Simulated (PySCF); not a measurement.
# MnF5 (-3): ligand-field states, part 2 of 2

PySCF 2.14.0. Atoms count from 0. Earlier steps stand in the parts before.

## Step 5: Ligand-field states: state-averaged CASSCF (apical angle at 105°) in water

What the job is given:

```
{"job": {"kind": "lf", "basis": {"metal": "x2c-TZVPall", "ligand": "x2c-SVPall"}, "nevpt": true, "solvent": "water", "reuse": true}, "charge": -3, "metal": "Mn", "open_shell": "d5"}
Mn     0.000000     0.000000     0.000000
F      0.000000     0.000000     2.070000
F      1.999466     0.000000    -0.535755
F     -1.999466     0.000000    -0.535755
F      0.000000     1.999466    -0.535755
F     -0.000000    -1.999466    -0.535755
```

Method: state-averaged CASSCF of the metal d shell, SC-NEVPT2 on the averaged canonical orbitals, state-interaction spin-orbit coupling.

Standard output:

```text
basis functions 118, electrons 73, active (5e, 5o)
start from the orbitals of the previous structure
stage 1: DIIS on the effective Fock matrix, level shift 0.30
cycle   1  E = -1654.1022932822  dE = -1.654e+03  max|g| = 1.362e+00
cycle   2  E = -1654.8235680585  dE = -7.213e-01  max|g| = 2.880e-01
cycle   3  E = -1654.8839806164  dE = -6.041e-02  max|g| = 1.027e-01
cycle   4  E = -1654.8930224065  dE = -9.042e-03  max|g| = 5.275e-02
cycle   5  E = -1654.8960071348  dE = -2.985e-03  max|g| = 2.802e-02
cycle   6  E = -1654.8965132542  dE = -5.061e-04  max|g| = 1.352e-02
cycle   7  E = -1654.8966656066  dE = -1.524e-04  max|g| = 6.460e-03
cycle   8  E = -1654.8967254142  dE = -5.981e-05  max|g| = 2.763e-03
cycle   9  E = -1654.8967374347  dE = -1.202e-05  max|g| = 1.635e-03
cycle  10  E = -1654.8967410995  dE = -3.665e-06  max|g| = 1.019e-03
cycle  11  E = -1654.8967420514  dE = -9.519e-07  max|g| = 5.684e-04
cycle  12  E = -1654.8967423108  dE = -2.593e-07  max|g| = 3.237e-04
cycle  13  E = -1654.8967423762  dE = -6.539e-08  max|g| = 1.831e-04
cycle  14  E = -1654.8967423972  dE = -2.106e-08  max|g| = 1.028e-04
cycle  15  E = -1654.8967424027  dE = -5.469e-09  max|g| = 5.627e-05
cycle  16  E = -1654.8967424044  dE = -1.744e-09  max|g| = 3.081e-05
cycle  17  E = -1654.8967424049  dE = -4.261e-10  max|g| = 1.686e-05
cycle  18  E = -1654.8967424050  dE = -1.276e-10  max|g| = 9.324e-06
converged average energy = -1654.8967424050

 mult deg   label        CASSCF/cm-1   NEVPT2/cm-1
   6   1   6A1                 0.0           0.0
   4   1   4A2             25772.4       21233.7
   4   2   4E              27821.4       23777.5
   4   1   4B1             30046.7       26890.8
   4   2   4E              30233.3       27397.4
   4   1   4A1             30480.7       27762.8
   4   1   4B2             30566.5       27851.1
   4   1   4A1             30698.7       28093.6
   4   2   4E              35870.9       31699.4
   4   1   4B1             37045.9       32001.4
   4   1   4B2             37899.8       33244.2
   4   2   4E              38038.8       33471.4
   4   1   4A1             38089.0       33610.0
   2   2   2E              39094.5       33948.2
   2   1   2B2             39601.4       34664.7
   2   1   2A2             39813.8       35093.5
   2   1   2B2             40729.6       35759.3
   2   1   2B1             40541.4       36014.4
   4   1   4A2             39905.7       36875.8
   2   2   2E              41859.9       37794.2
   2   1   2A1             42490.7       38567.5
   2   2   2E              45206.8       38709.8
   2   2   2E              42910.5       39435.7
   2   1   2B1             43338.7       40251.9
   2   1   2A1             43526.5       40496.9
   2   1   2A1             47026.5       40880.9
   2   1   2B2             45989.4       40940.4
   2   1   2B1             48829.5       42952.2
   2   1   2A2             49124.4       43058.4
   2   2   2E              49487.6       43299.2
   2   2   2E              50104.6       44334.2
   4   2   4E              51332.7       45273.6
   4   1   4B2             51383.0       45371.2
   2   1   2B1             51296.3       45542.5
   4   1   4A2             52033.4       46317.8
   2   1   2B1             52235.3       47107.9
   2   1   2A2             52906.3       47302.5
   2   1   2B2             53067.2       47320.3
   2   1   2A1             53849.0       47651.8
   2   2   2E              53352.9       48143.9
   2   1   2A1             54465.5       48260.3
   2   2   2E              53915.9       48317.4
   4   1   4B1             53726.8       48364.5
   4   2   4E              54557.5       49540.1
   2   1   2B2             55742.0       50407.9
   2   1   2A2             55624.1       50555.8
   2   2   2E              56392.6       50794.2
   2   2   2E              57512.6       51894.5
   2   1   2B1             59706.5       52418.1
   2   2   2E              59081.4       52469.1
   2   1   2A1             57775.0       52892.1
   2   1   2B1             58706.3       53707.6
   2   1   2A2             58288.5       53730.4
   2   1   2B2             58989.6       53813.8
   2   1   2A2             60539.7       53838.6
   2   2   2E              59712.4       55392.9
   2   2   2E              61388.9       55404.8
   2   1   2B2             61241.3       55454.0
   2   1   2A1             64546.0       55679.3
   2   1   2B2             73020.5       63697.4

spin-orbit levels / cm-1
      0.00  x2  6A1 1.00
      0.24  x2  6A1 1.00
      0.72  x2  6A1 1.00
  21225.95  x2  4A2 1.00
  21232.89  x2  4A2 1.00
  23738.76  x2  4E 1.00
  23766.02  x2  4E 1.00
  23781.15  x2  4E 1.00
  23808.05  x2  4E 1.00
  26883.78  x2  4B1 0.99
  26886.38  x2  4B1 0.99
  27352.51  x2  4E 0.99
  27379.07  x2  4E 0.99
  27407.16  x2  4E 0.99
  27442.59  x2  4E 1.00
  27755.62  x2  4A1 1.00
  27764.54  x2  4A1 1.00
  27849.21  x2  4B2 0.99
  27852.34  x2  4B2 0.99
  28089.05  x2  4A1 1.00
  28097.08  x2  4A1 1.00
  31419.75  x2  4E 1.00
  31520.22  x2  4E 0.87 4B1 0.12
  31631.60  x2  4E 0.68 4B1 0.31
  31881.31  x2  4E 0.85 4B1 0.12
  32061.54  x2  4B1 0.87 4E 0.12
  32204.26  x2  4B1 0.55 4E 0.44
  32937.75  x2  4B2 0.51 4E 0.46
  33112.45  x2  4B2 0.70 4E 0.27
  33309.40  x2  4E 0.87 4A1 0.09
```

Wall time 6.2 s (1 thread of Intel Xeon Platinum 8488C, shared host); peak memory 0.32 GiB.

From this job:

| quantity | value |
| --- | --- |
| spin-orbit constant ζ | 308 cm⁻¹ |

Powder susceptibility:

| T (K) | χT (cm³ K/mol) | μ(eff) |
| --- | --- | --- |
| 2 | 4.375 | 5.92 |
| 20 | 4.386 | 5.92 |
| 100 | 4.386 | 5.92 |
| 300 | 4.386 | 5.92 |

## Step 6: Ligand-field states: state-averaged CASSCF (apical angle at 110°) in water

What the job is given:

```
{"job": {"kind": "lf", "basis": {"metal": "x2c-TZVPall", "ligand": "x2c-SVPall"}, "nevpt": true, "solvent": "water", "reuse": true}, "charge": -3, "metal": "Mn", "open_shell": "d5"}
Mn     0.000000     0.000000     0.000000
F      0.000000     0.000000     2.070000
F      1.945164     0.000000    -0.707982
F     -1.945164     0.000000    -0.707982
F      0.000000     1.945164    -0.707982
F     -0.000000    -1.945164    -0.707982
```

Method: state-averaged CASSCF of the metal d shell, SC-NEVPT2 on the averaged canonical orbitals, state-interaction spin-orbit coupling.

Standard output:

```text
basis functions 118, electrons 73, active (5e, 5o)
start from the orbitals of the previous structure
stage 1: DIIS on the effective Fock matrix, level shift 0.30
cycle   1  E = -1654.6672713492  dE = -1.655e+03  max|g| = 8.302e-01
cycle   2  E = -1654.8698760402  dE = -2.026e-01  max|g| = 1.500e-01
cycle   3  E = -1654.8859342474  dE = -1.606e-02  max|g| = 4.844e-02
cycle   4  E = -1654.8882304932  dE = -2.296e-03  max|g| = 2.565e-02
cycle   5  E = -1654.8890257109  dE = -7.952e-04  max|g| = 1.348e-02
cycle   6  E = -1654.8891545199  dE = -1.288e-04  max|g| = 6.306e-03
cycle   7  E = -1654.8891947089  dE = -4.019e-05  max|g| = 2.993e-03
cycle   8  E = -1654.8892049211  dE = -1.021e-05  max|g| = 1.292e-03
cycle   9  E = -1654.8892082317  dE = -3.311e-06  max|g| = 8.204e-04
cycle  10  E = -1654.8892090665  dE = -8.349e-07  max|g| = 4.965e-04
cycle  11  E = -1654.8892093120  dE = -2.455e-07  max|g| = 2.805e-04
cycle  12  E = -1654.8892093757  dE = -6.370e-08  max|g| = 1.582e-04
cycle  13  E = -1654.8892093932  dE = -1.746e-08  max|g| = 8.837e-05
cycle  14  E = -1654.8892093998  dE = -6.598e-09  max|g| = 4.899e-05
cycle  15  E = -1654.8892094021  dE = -2.325e-09  max|g| = 2.635e-05
cycle  16  E = -1654.8892094026  dE = -4.482e-10  max|g| = 1.474e-05
cycle  17  E = -1654.8892094027  dE = -1.282e-10  max|g| = 8.173e-06
converged average energy = -1654.8892094027

 mult deg   label        CASSCF/cm-1   NEVPT2/cm-1
   6   1   6A1                 0.0           0.0
   4   1   4A2             26291.3       21852.3
   4   2   4E              28629.3       24882.1
   4   1   4B1             30336.1       27392.8
   4   2   4E              30373.8       27589.6
   4   1   4B2             30520.4       27778.5
   4   1   4A1             30499.5       27811.1
   4   1   4A1             30683.4       28043.2
   4   2   4E              36214.9       32153.4
   4   1   4B1             37374.0       32484.8
   4   2   4E              37677.9       32950.8
   4   1   4B2             37721.4       33049.6
   4   1   4A1             38150.2       33635.0
   2   2   2E              39926.3       35004.6
   2   1   2A2             40324.9       35757.2
   4   1   4A2             39401.7       36310.5
   2   1   2B2             40715.6       36365.1
   2   1   2B2             41326.0       36481.5
   2   1   2B1             40929.6       36532.4
   2   2   2E              42404.2       38614.9
   2   2   2E              45539.5       39025.3
   2   1   2A1             42816.6       39139.5
   2   2   2E              43146.1       39842.9
   2   1   2B1             43438.4       40398.8
   2   1   2A1             43584.5       40568.7
   2   1   2B2             46363.3       40928.9
   2   1   2A1             47198.7       41031.6
   2   1   2B1             48958.9       43114.2
   2   1   2A2             49501.7       43569.6
   2   2   2E              50005.3       44078.3
   2   2   2E              50613.8       44702.9
   4   2   4E              51276.1       45221.2
   4   1   4B2             51684.0       45769.8
   4   1   4A2             51828.2       46045.4
   2   1   2B1             51762.0       46472.4
   2   1   2B1             52483.6       46932.3
   2   1   2B2             52826.0       47126.6
   2   1   2A2             52945.8       47343.2
   4   1   4B1             53029.6       47422.0
   2   2   2E              53377.5       48134.9
   4   2   4E              53497.6       48196.1
   2   1   2A1             54744.9       48559.9
   2   3   2H              54268.3       48678.7
   2   2   2E              56166.2       50560.5
   2   1   2A2             55530.3       50569.0
   2   1   2B2             55874.2       50676.1
   2   2   2E              57246.7       51984.0
   2   1   2B1             59626.2       52289.4
   2   1   2A1             57290.4       52424.9
   2   2   2E              59281.7       52892.3
   2   1   2B1             57910.4       52917.8
   2   1   2B2             58153.9       53118.2
   2   1   2A2             57753.9       53124.3
   2   1   2A2             60213.7       53441.7
   2   2   2E              58544.0       53591.7
   2   1   2B2             60296.5       54014.4
   2   2   2E              60652.4       54387.1
   2   1   2A1             65071.2       56213.8
   2   1   2B2             73090.9       63856.8
   2   1   2B1             73616.8       64614.8

spin-orbit levels / cm-1
      0.00  x2  6A1 1.00
      0.23  x2  6A1 1.00
      0.68  x2  6A1 1.00
  21844.50  x2  4A2 1.00
  21851.91  x2  4A2 1.00
  24857.07  x2  4E 1.00
  24873.82  x2  4E 1.00
  24880.04  x2  4E 1.00
  24899.24  x2  4E 1.00
  27381.01  x2  4B1 0.95 4E 0.04
  27386.46  x2  4B1 0.97
  27552.95  x2  4E 0.98
  27579.23  x2  4E 0.95 4B1 0.04
  27599.10  x2  4E 0.97
  27625.78  x2  4E 1.00
  27778.27  x2  4B2 0.97
  27780.05  x2  4B2 0.97
  27805.92  x2  4A1 0.97
  27813.13  x2  4A1 0.98
  28038.69  x2  4A1 1.00
  28045.70  x2  4A1 1.00
  31875.54  x2  4E 0.99
  31943.19  x2  4E 0.84 4B1 0.13
  32024.18  x2  4E 0.67 4B1 0.29
  32206.32  x2  4E 0.68 4E 0.13 4B2 0.11
  32557.71  x2  4B1 0.84 4E 0.13
  32669.33  x2  4E 0.42 4B1 0.27 4E 0.21
  32750.43  x2  4E 0.40 4B1 0.31 4E 0.23
  32827.00  x2  4E 0.57 4B2 0.39
  32833.39  x2  4E 0.90 4B1 0.06
```

Wall time 6.2 s (1 thread of Intel Xeon Platinum 8488C, shared host); peak memory 0.31 GiB.

In short:

| quantity | value |
| --- | --- |
| spin-orbit constant ζ | 308 cm⁻¹ |

Powder susceptibility:

| T (K) | χT (cm³ K/mol) | μ(eff) |
| --- | --- | --- |
| 2 | 4.376 | 5.92 |
| 20 | 4.386 | 5.92 |
| 100 | 4.386 | 5.92 |
| 300 | 4.386 | 5.92 |

## Step 7: The runs side by side

From the NEVPT2 states (cm⁻¹; the spread is that of the fitted one-electron ligand-field levels):

| step | setting | ground state | next state | orbital spread | Racah B | ζ | μ(eff), 300 K |
| --- | --- | --- | --- | --- | --- | --- | --- |
| 2 | as given | 6A1 | 4A2 at 20724 | 8884 | 920 | 309 | 5.92 |
| 3 | apical angle at 90 | 6A1 | 4A2 at 20213 | 10333 | 922 | 310 | 5.92 |
| 4 | apical angle at 95 | 6A1 | 4A2 at 20373 | 9846 | 922 | 309 | 5.92 |
| 5 | apical angle at 105 | 6A1 | 4A2 at 21234 | 7529 | 915 | 308 | 5.92 |
| 6 | apical angle at 110 | 6A1 | 4A2 at 21852 | 6469 | 910 | 308 | 5.92 |

## Step 8: Summary of results

The summary covers parts 1 to 2.

| quantity | value |
| --- | --- |
| spin-orbit constant ζ (step 2, state-averaged CASSCF in water) | 309 cm⁻¹ |
| ground multiplicity, μ(eff) at 300 K (step 2, 5 donors at 2.07 Å) | 6, 5.92 μB |
| ground multiplicity, μ(eff) at 300 K (step 3, 5 donors at 2.07 Å) | 6, 5.92 μB |
| ground multiplicity, μ(eff) at 300 K (step 4, 5 donors at 2.07 Å) | 6, 5.92 μB |
| ground multiplicity, μ(eff) at 300 K (step 5, 5 donors at 2.07 Å) | 6, 5.92 μB |
| ground multiplicity, μ(eff) at 300 K (step 6, 5 donors at 2.07 Å) | 6, 5.92 μB |

In step 2, χT goes from 4.37 at 2 K to 4.39 cm³ K/mol at 300 K: nearly flat, so one level governs the whole range. The spread of the ligand-field levels runs from 6469 cm⁻¹ (apical angle at 110) to 10333 cm⁻¹ (apical angle at 90); μ(eff) at 300 K: 5.92 μB.
